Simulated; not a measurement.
**CH₄ClFOSi₂: geometry optimisation**

The runs use an electronic-structure code; RKS PBE0-D4/def2-SVP.

## (1) The starting structure

SMILES `F[Si]1(Cl)CO[SiH2]1`, 10 atoms, charge 0, spin multiplicity 1.

Atoms are counted from 1 here; the program's logs count them from 0.

Bond lengths: F1–Si2 1.640 Å, Si2–Cl3 2.076 Å, Si2–C4 1.926 Å, Si2–Si6 2.343 Å, C4–O5 1.450 Å, C4–H7 1.114 Å, C4–H8 1.112 Å, O5–Si6 1.718 Å, Si6–H9 1.505 Å, Si6–H10 1.504 Å. Angles: F1–Si2–Cl3 106.8°, F1–Si2–C4 114.8°, F1–Si2–Si6 121.3°, Cl3–Si2–C4 115.4°, Cl3–Si2–Si6 121.0°, C4–Si2–Si6 74.3°, Si2–C4–O5 98.4°, Si2–C4–H7 113.7°, Si2–C4–H8 115.0°, O5–C4–H7 110.8°, O5–C4–H8 110.5°, H7–C4–H8 108.1°, C4–O5–Si6 110.1°, Si2–Si6–O5 77.0°, Si2–Si6–H9 120.4°, Si2–Si6–H10 121.3°, O5–Si6–H9 112.8°, O5–Si6–H10 112.4° and more.

Coordinates:

```xyz
10
charge 0, multiplicity 1
F    -0.51536   -1.81244    1.67033
Si    0.35697   -0.91446    0.61160
Cl    2.20558   -1.83990    0.41893
C    -0.54452   -0.51483   -1.04331
O    -0.52836    0.93176   -0.94980
Si    0.16287    1.41990    0.54480
H    -1.58958   -0.89685   -1.08695
H    -0.01454   -0.85205   -1.96107
H    -0.81905    2.12835    1.43912
H     1.36908    2.29930    0.35916
```

## (2) Relaxation

Contents of input.yaml:

```yaml
crystal:
  periodic: [false, false, false]
  atoms:
    - { symbol: F, position_ang: [-0.515363, -1.812439, 1.670335] }
    - { symbol: Si, position_ang: [0.356975, -0.914461, 0.611599] }
    - { symbol: Cl, position_ang: [2.205578, -1.8399, 0.418934] }
    - { symbol: C, position_ang: [-0.54452, -0.514828, -1.043312] }
    - { symbol: O, position_ang: [-0.528356, 0.931765, -0.949804] }
    - { symbol: Si, position_ang: [0.16287, 1.419905, 0.5448] }
    - { symbol: H, position_ang: [-1.589577, -0.896849, -1.086953] }
    - { symbol: H, position_ang: [-0.014537, -0.852047, -1.961072] }
    - { symbol: H, position_ang: [-0.819051, 2.128352, 1.439116] }
    - { symbol: H, position_ang: [1.369081, 2.299301, 0.359158] }
basis:
  gaussian: { orbitals: def2-SVP }
hamiltonian:
  xc: pbe0
  dispersion: d4
output:
  forces: true
relax:
  f_tol: 0.003
  max_steps: 120
```

Run with:

```sh
> dft run input.yaml --threads 1 --pin off --max-ram 2560MiB --backend cpu --events-out ev --progress --plain --runs-dir out
```

Q: Estimate wall time and peak memory on 1 thread of Intel Xeon 6975P-C (Granite Rapids), shared host.

About 31 s, with a peak of 0.29 GiB.
